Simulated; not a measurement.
# NbN: the cost of one run

Program: an electronic-structure code. Level of theory: DFT PBEsol, scalar-relativistic, plane waves, PAW. These are calculated values, not measurements.

15 further runs of the same task are left out: 15 set aside as unsound or not needed. Runs told in other sessions of the task aren't counted.

## Step 1: The structure to begin with

It takes space group P6_3/mmc (No. 194, hexagonal). Conventional cell: a = 2.958 Å, b = 2.958 Å, c = 5.509 Å, α = 90.00°, β = 90.00°, γ = 120.00°. Nb (site symmetry -6m2) has 6 N at 2.19 Å in its first shell of neighbours. N (site symmetry -3m) is surrounded by 6 Nb at 2.19 Å.

As a file:

```cif
data_structure
_symmetry_space_group_name_H-M 'P 1'
_symmetry_Int_Tables_number 1
_cell_length_a 2.9582
_cell_length_b 2.9582
_cell_length_c 5.5089
_cell_angle_alpha 90.000
_cell_angle_beta 90.000
_cell_angle_gamma 120.000
_cell_volume 41.75
loop_
_atom_site_label
_atom_site_type_symbol
_atom_site_fract_x
_atom_site_fract_y
_atom_site_fract_z
_atom_site_occupancy
Nb1 Nb 0.33333 0.66667 0.25000 1
Nb2 Nb 0.66667 0.33333 0.75000 1
N1 N 0.00000 0.00000 0.00000 1
N2 N 0.00000 0.00000 0.50000 1
```

This cell was relaxed beforehand with the same method: volume 10.44 Å³/atom, gap on the mesh none (metal).

## Step 2: The scan

The energy is mapped over volume and the cell's shape.

- volume per atom: 7 values from 9.19 to 11.69 Å³
- c/a of the conventional cell: 7 values from 1.651 to 2.101

Nothing else is relaxed (symmetry fixes all fractional coordinates). Energies count from the relaxed crystal. Points are written as (first, second).

## Step 3: Grid point (11.27 Å³, 1.651)

Input file input.yaml:

```yaml
crystal:
  lattice:
    - [3.1595172403, 0.0, 0.0]
    - [-1.5797586201, 2.7362221938, 0.0]
    - [0.0, 0.0, 5.2154151085]
  atoms:
    - { symbol: Nb, position: [0.3333333333, 0.6666666667, 0.25] }
    - { symbol: Nb, position: [0.6666666667, 0.3333333333, 0.75] }
    - { symbol: "N", position: [0.0, 0.0, 0.0] }
    - { symbol: "N", position: [0.0, 0.0, 0.5] }
basis:
  ecutwfc: 520.0
kpoints:
  mp_grid: { grid: [18, 18, 8] }
hamiltonian:
  xc: pbesol
  pseudopotentials: { kind: paw, paw: { folder: soft_1 } }
scf:
  occupations: { method: gaussian, width: 0.15 }
output:
  forces: true
  stress: true
  eigenvalues: true
```

Command:

```console
$ dft run input.yaml --threads 2 --pin off --max-ram 4096MiB --backend cpu --events-out ev --progress --plain --runs-dir out
```

What time and memory should one allow on 2 threads of Arm Neoverse N1, shared host?

About 14 s, with a peak of 0.47 GiB.
